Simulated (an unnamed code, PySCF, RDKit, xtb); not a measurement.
# Solving SiNH4ClO2, step by step, part 3 of 3

Task: start from the formula SiNH4ClO2, draw up candidate structures, narrow them down in stages, and characterise the one that lies lowest at 298.15 K.

xtb, the unnamed code and PySCF; isolated molecules. The steps go on from the part before.

### 17 The cation at the same geometry (PBE0/def2-TZVPD)

The input, input.yaml:

```yaml
basis:
  gaussian:
    orbitals: def2-TZVPD
crystal:
  periodic: [false, false, false]
  atoms:
    - {symbol: Cl, position_ang: [2.727357, -0.124694, 0.948298]}
    - {symbol: "N", position_ang: [0.035392, 0.851763, 0.053652]}
    - {symbol: O, position_ang: [2.065005, 0.960641, -1.846638]}
    - {symbol: O, position_ang: [1.076078, -1.392896, -1.277888]}
    - {symbol: Si, position_ang: [1.395977, 0.088059, -0.623139]}
    - {symbol: H, position_ang: [0.143619, 1.398201, 0.899258]}
    - {symbol: H, position_ang: [-0.693239, 1.220279, -0.547048]}
    - {symbol: H, position_ang: [2.634996, 0.468100, -2.445488]}
    - {symbol: H, position_ang: [0.681566, -2.040278, -0.686164]}
total_charge: 1
magnetization:
  spin_polarized: true
  initial_magnetization: 1
hamiltonian:
  xc: pbe0
```

Launch:

```
dft run input.yaml --threads 2 --pin off --max-ram 4350MiB --events-out events.jsonl --progress --plain --runs-dir runs
```

Log, cut to the lines that bear on the results:

```text
Warning: RAYON_NUM_THREADS=2 ignored (pool sized by the plan → 2); use --threads N
Functional definition: PBE0
  name "PBE0"
[...]
1355 factors; their error is unknown
[...]
mean field -26034.43302936 eV, -956.7477670564 hartree, gradient 2.4e-5 eV, S^2 0.758200; 6 other end points of the search recorded, 0 dependent functions left out
reference -26034.43307580 eV, -956.7477687631 hartree; 29, 28 occupied and 213, 214 virtual orbitals, 1355 factors
Total energy: -26034.43307580 eV, -956.7477687631 hartree
```

It took 28 s on 2 threads of Arm Neoverse V1, shared host; peak memory 0.87 GiB.

Difference from the parent: 10.35 eV.

### 18 The anion at the same geometry (PBE0/def2-TZVPD)

Changes to input.yaml since step 17:

```diff
@@ -1,4 +1,3 @@
 basis:
-  gaussian:
-    orbitals: def2-TZVPD
+  gaussian: {orbitals: def2-TZVPD}
 crystal:
@@ -15,7 +14,5 @@
     - {symbol: H, position_ang: [0.681566, -2.040278, -0.686164]}
-total_charge: 1
-magnetization:
-  spin_polarized: true
-  initial_magnetization: 1
-hamiltonian:
-  xc: pbe0
+hamiltonian: {xc: pbe0}
+total_charge: -1
+scf: {lower_state_search: off}
+magnetization: {spin_polarized: true, initial_magnetization: 1}
```

Launch:

```
dft run input.yaml --threads 2 --pin off --max-ram 4350MiB --events-out events.jsonl --progress --plain --runs-dir runs
```

Log, cut to the lines that bear on the results:

```text
Warning: RAYON_NUM_THREADS=2 ignored (pool sized by the plan → 2); use --threads N
Functional definition: PBE0
  name "PBE0"
[...]
1355 factors; their error is unknown
[...]
mean field -26044.13945908 eV, -957.1044717696 hartree, gradient 6.8e-6 eV, S^2 0.750293; 0 other end points of the search recorded, 0 dependent functions left out
reference -26044.13949128 eV, -957.1044729526 hartree; 30, 29 occupied and 212, 213 virtual orbitals, 1355 factors
Total energy: -26044.13949128 eV, -957.1044729526 hartree
Checks for a lower state left out: stability, starts, cluster_reference, orbital_swaps, neighbouring_geometries, increment
```

Run time: 11 s. Hardware: 2 threads of Arm Neoverse V1, shared host; peak memory 0.79 GiB.

Parent less the species with the added electron: -0.64 eV. The extra electron isn't bound at this geometry, so the number measures the basis, not the molecule.

### 19 The triplet at the same geometry (PBE0/def2-TZVPD)

Changes to input.yaml since step 18:

```diff
@@ -1,3 +1 @@
-basis:
-  gaussian: {orbitals: def2-TZVPD}
 crystal:
@@ -14,5 +12,9 @@
     - {symbol: H, position_ang: [0.681566, -2.040278, -0.686164]}
-hamiltonian: {xc: pbe0}
-total_charge: -1
-scf: {lower_state_search: off}
-magnetization: {spin_polarized: true, initial_magnetization: 1}
+basis:
+  gaussian:
+    orbitals: def2-TZVPD
+magnetization:
+  spin_polarized: true
+  initial_magnetization: 2
+hamiltonian:
+  xc: pbe0
```

Launch:

```
dft run input.yaml --threads 2 --pin off --max-ram 4350MiB --events-out events.jsonl --progress --plain --runs-dir runs
```

Log, cut to the lines that bear on the results:

```text
Warning: RAYON_NUM_THREADS=2 ignored (pool sized by the plan → 2); use --threads N
Functional definition: PBE0
  name "PBE0"
[...]
1355 factors; their error is unknown
[...]
mean field -26038.39543272 eV, -956.8933826940 hartree, gradient 3.2e-5 eV, S^2 2.003867; 2 other end points of the search recorded, 0 dependent functions left out
reference -26038.39547692 eV, -956.8933843184 hartree; 30, 28 occupied and 212, 214 virtual orbitals, 1355 factors
Total energy: -26038.39547692 eV, -956.8933843184 hartree
```

It took 18 s on 2 threads of Arm Neoverse V1, shared host; peak memory 0.87 GiB.

It lies 6.39 eV above the singlet.

### 20 Summary of results

What follows sums up all 3 parts.

```
                                                       quantity                                                                    value
                                         lowest structure found                                               N[Si](O)(O)Cl, singlet, C1
                                                  next finalist           [NH3][Si]([O])([OH])[Cl] ‡, singlet, 28.2 kcal/mol higher in G
                      share at equilibrium, among the finalists                                                                  100.0 %
                                                         funnel  48 starts, 43 minima at GFN2-xTB, 8 screening runs, 3 relaxed, 3 ranked
harmonic wavenumbers, lowest and highest (PBE0-D3(BJ)/def2-SVP)                                                        121 and 3936 cm⁻¹
                            rotational constants, same geometry                                            0.1268, 0.08046, 0.07648 cm⁻¹
                                dipole moment (PBE0/def2-TZVPD)                                                                   1.49 D
                                  HOMO energy (PBE0/def2-TZVPD)                                                                 -8.13 eV
                                  LUMO energy (PBE0/def2-TZVPD)                                                                 -0.34 eV
                                HOMO–LUMO gap (PBE0/def2-TZVPD)                                                                  7.79 eV
                         lowest excitation (TD-B3LYP/def2-SVPD)                                                      6.51 eV (f = 0.021)
                   strongest of the states computed, same level                                                      8.21 eV (f = 0.105)
            lowest triplet excitation, same level, Tamm-Dancoff                                                                  6.26 eV
                                     vertical ionisation energy                                                                 10.35 eV
                                     vertical electron affinity                       -0.64 eV (unbound: the value depends on the basis)
                                  vertical triplet less singlet                                                                 +6.39 eV
```

The lowest structure found is `N[Si](O)(O)Cl`. Among the finalists first place is clear (28.2 kcal/mol); structures outside the list aren't covered. GFN2-xTB, HF/STO-3G, r2SCAN-D4/def2-SVP, PBE0-D3(BJ)/def2-SVP, HF/def2-SVP and MP2/def2-SVP already put its bonding pattern lowest among the structures in one piece. The search is not exhaustive (a finite list of starts, one conformer a finalist), so a lower isomer can't be ruled out. Patterns outside the rules of the enumeration were met only by chance.

‡ marks the bonded skeleton alone, with all bonds drawn single: no Lewis structure was assigned that passes a check against the bond lengths.
